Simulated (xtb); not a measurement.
**C4H6B+ (SMILES Bc1c[c+]1C) at GFN1-xTB**

Wanted: an optimisation with harmonic vibrations of C4H6B+. 

Program for the calculation: xtb 6.7.1.

3 further runs of the same task are left out: 3 set aside as unsound or not needed.

### Step 1. The structure to begin with

C4H6B+: 11 atoms, total charge +1, spin state singlet. As SMILES, `Bc1c[c+]1C`. The coordinates come from a GFN2-xTB relaxation. The run starts from this shape.

Bond lengths: B1–C2 1.484 Å, C2–C3 1.397 Å, C2–C4 1.425 Å, C3–C4 1.356 Å, C4–C5 1.433 Å, B1–H6 1.165 Å, B1–H7 1.164 Å, C3–H8 1.066 Å, C5–H9 1.091 Å, C5–H10 1.090 Å, C5–H11 1.096 Å. Some angles: B1–C2–C3 152.0°, B1–C2–C4 150.6°, C3–C2–C4 57.4°, C2–C3–C4 62.3°, C2–C4–C3 60.2°, C2–C4–C5 146.9°, C3–C4–C5 152.9°, C2–B1–H6 119.6°, C2–B1–H7 119.6°, C2–C3–H8 145.6°.

### Step 2. An optimisation with harmonic vibrations at GFN1-xTB

File xcontrol:

```
$chrg 1
$spin 0
$end
```

File mol.xyz:

```xyz
11
start
B     -2.19708000    -0.01523000     0.14751000
C     -0.75862000    -0.23936000     0.43688000
C      0.27555000    -0.75795000     1.22058000
C      0.61642000    -0.06942000     0.10267000
C      1.56883000     0.47389000    -0.82066000
H     -2.72588000     0.93648000     0.56148000
H     -2.77777000    -0.78132000    -0.50966000
H      0.52245000    -1.31108000     2.09793000
H      2.50260000     0.72434000    -0.31546000
H      1.16987000     1.33469000    -1.35643000
H      1.80364000    -0.29505000    -1.56484000
```

Run with:

```
xtb --gfn 1 --input xcontrol --ohess vtight --parallel 1 -- mol.xyz > xtb.out 2> xtb.err
```

The log of the run:

```text
* xtb version 6.7.1
[...]
          :  # basis functions                  32          :
[...]
          :  # electrons                        24          :
[...]
          :  Hamiltonian                  GFN1-xTB          :
[...]
          :  net charge                          1          :
          :  unpaired electrons                  0          :
[...]
   *** convergence criteria satisfied after 10 iterations ***
[...]
   *** GEOMETRY OPTIMIZATION CONVERGED AFTER 13 ITERATIONS ***
[...]
   *** convergence criteria satisfied after 3 iterations ***
[...]
         ::                     SUMMARY                     ::
         :::::::::::::::::::::::::::::::::::::::::::::::::::::
         :: total energy             -12.495969088112 Eh    ::
         :: gradient norm              0.000053189117 Eh/a0 ::
         :: HOMO-LUMO gap              4.231824449996 eV    ::
         ::.................................................::
         :: SCC energy               -12.732757472445 Eh    ::
         :: -> electrostatic           0.114534918803 Eh    ::
         :: repulsion energy           0.240035134558 Eh    ::
         :: dispersion energy         -0.003246750225 Eh    ::
         :: halogen bond corr.         0.000000000000 Eh    ::
         :: add. restraining           0.000000000000 Eh    ::
         :: total charge               1.000000000000 e     ::
         :::::::::::::::::::::::::::::::::::::::::::::::::::::
[...]
        12        2.0000           -0.6638159             -18.0634 (HOMO)
        13                         -0.5082992             -13.8315 (LUMO)
[...]
     #   Z sym  total        # sym  WBO       # sym  WBO       # sym  WBO
 ---------------------------------------------------------------------------
     1   5 B    3.080 --     2 C    1.129     7 H    0.917     6 H    0.917
     2   6 C    3.775 --     3 C    1.308     4 C    1.190     1 B    1.129
     3   6 C    3.884 --     4 C    1.459     2 C    1.308     8 H    0.952
     4   6 C    3.864 --     3 C    1.459     2 C    1.190     5 C    1.082
     5   6 C    3.973 --     4 C    1.082    10 H    0.959     9 H    0.953
                            11 H    0.916
     6   1 H    0.999 --     1 B    0.917
     7   1 H    0.999 --     1 B    0.917
     8   1 H    0.976 --     3 C    0.952
     9   1 H    0.989 --     5 C    0.953
    10   1 H    0.991 --     5 C    0.959
    11   1 H    0.986 --     5 C    0.916
 ---------------------------------------------------------------------------
[...]
 projected vibrational frequencies (cm⁻¹)
eigval :       -0.00    -0.00    -0.00     0.00     0.00     0.00
eigval :       30.92   164.00   239.21   339.47   363.89   393.58
eigval :      727.46   750.63   783.22   800.15   835.74   928.13
eigval :      951.00  1025.39  1071.87  1187.09  1322.63  1340.46
eigval :     1383.07  1405.73  1862.25  2575.94  2626.94  3001.91
eigval :     3050.88  3084.79  3203.69
 reduced masses (amu)
   1: 10.65   2:  9.53   3: 10.58   4:  8.92   5:  8.85   6: 10.15   7:  1.47   8:  8.49
[...]
         ::                  THERMODYNAMIC                  ::
         :::::::::::::::::::::::::::::::::::::::::::::::::::::
         :: total free energy         -12.444464100532 Eh   ::
         ::.................................................::
         :: total energy              -12.495969088112 Eh   ::
         :: zero point energy           0.080761105996 Eh   ::
         :: G(RRHO) w/o ZPVE           -0.029256118416 Eh   ::
         :: G(RRHO) contrib.            0.051504987581 Eh   ::
         :::::::::::::::::::::::::::::::::::::::::::::::::::::
[...]
          | TOTAL ENERGY              -12.495969088112 Eh   |
          | TOTAL ENTHALPY            -12.407765016517 Eh   |
          | TOTAL FREE ENERGY         -12.444464100532 Eh   |
          | GRADIENT NORM               0.000053186812 Eh/α |
[...]
```

Standard error:

```text
normal termination of xtb
```

It also wrote vibspectrum:

```text
$vibrational spectrum
#  mode     symmetry     wave number   IR intensity    selection rules
#                         cm**(-1)      (km*mol⁻¹)        IR
     1                      -0.00         0.00000          -
     2                      -0.00         0.00000          -
     3                      -0.00         0.00000          -
     4                       0.00         0.00000          -
     5                       0.00         0.00000          -
     6                       0.00         0.00000          -
     7        a             30.92         3.14442         YES
     8        a            164.00         0.94796         YES
     9        a            239.21         6.34001         YES
    10        a            339.47         0.05477         YES
    11        a            363.89         1.56970         YES
    12        a            393.58         0.67374         YES
    13        a            727.46         7.96539         YES
    14        a            750.63         5.97213         YES
    15        a            783.22         9.02603         YES
    16        a            800.15        24.32717         YES
    17        a            835.74        10.48585         YES
    18        a            928.13        21.08291         YES
    19        a            951.00        41.76506         YES
    20        a           1025.39        24.13787         YES
    21        a           1071.87         3.13705         YES
    22        a           1187.09        47.70120         YES
    23        a           1322.63        47.84460         YES
    24        a           1340.46       223.11123         YES
    25        a           1383.07        32.50271         YES
    26        a           1405.73        39.67884         YES
    27        a           1862.25        71.36252         YES
    28        a           2575.94         1.44254         YES
    29        a           2626.94         6.63728         YES
    30        a           3001.91        15.97305         YES
    31        a           3050.88         6.77294         YES
    32        a           3084.79         2.91409         YES
    33        a           3203.69        43.99588         YES
$end
```

It also wrote xtbopt.xyz:

```text
11
 energy: -12.495969088112 gnorm: 0.000053189117 xtb: 6.7.1
B           -2.20528933122236       -0.01428823320625        0.14591481016212
C           -0.75532604081701       -0.23656765329541        0.43212463819338
C            0.26970470025087       -0.75617847525992        1.21824761975184
C            0.60737508914377       -0.06756030751430        0.10284882602606
C            1.57976641094815        0.47366420225734       -0.82816452937060
H           -2.73063082553050        0.94559189319079        0.57775461779900
H           -2.78362339871766       -0.79968100484225       -0.51169981328812
H            0.51910704785903       -1.31212865094750        2.10012265291291
H            2.50832195230251        0.72267362686415       -0.31352902396263
H            1.18717309568443        1.34361781332061       -1.35383827058953
H            1.80343130004647       -0.29915321061963       -1.56978152765188
```

Wall time 0.31 s (1 thread of AMD EPYC 9R45 (Zen 5), shared host).

### Step 3. Results

Level: GFN1-xTB.

```
                   quantity         value
    total energy at the end  -12.49597 Eh
                HOMO energy     -18.06 eV
                LUMO energy     -13.83 eV
              HOMO–LUMO gap       4.23 eV
          dispersion energy  -8.52 kJ/mol
 lowest harmonic wavenumber       31 cm⁻¹
highest harmonic wavenumber     3204 cm⁻¹
          zero-point energy  212.0 kJ/mol
```

What this shows: At the final geometry: Bond lengths: B1–C2 1.495 Å, C2–C3 1.392 Å, C2–C4 1.412 Å, C3–C4 1.354 Å, C4–C5 1.451 Å, B1–H6 1.176 Å, B1–H7 1.176 Å, C3–H8 1.072 Å, C5–H9 1.090 Å, C5–H10 1.090 Å, C5–H11 1.094 Å. Some angles: B1–C2–C3 151.4°, B1–C2–C4 150.9°, C3–C2–C4 57.7°, C2–C3–C4 61.9°, C2–C4–C3 60.4°, C2–C4–C5 147.2°, C3–C4–C5 152.3°, C2–B1–H6 119.0°, C2–B1–H7 119.0°, C2–C3–H8 146.0°. All 27 modes are real, so the shape is a minimum at this level.
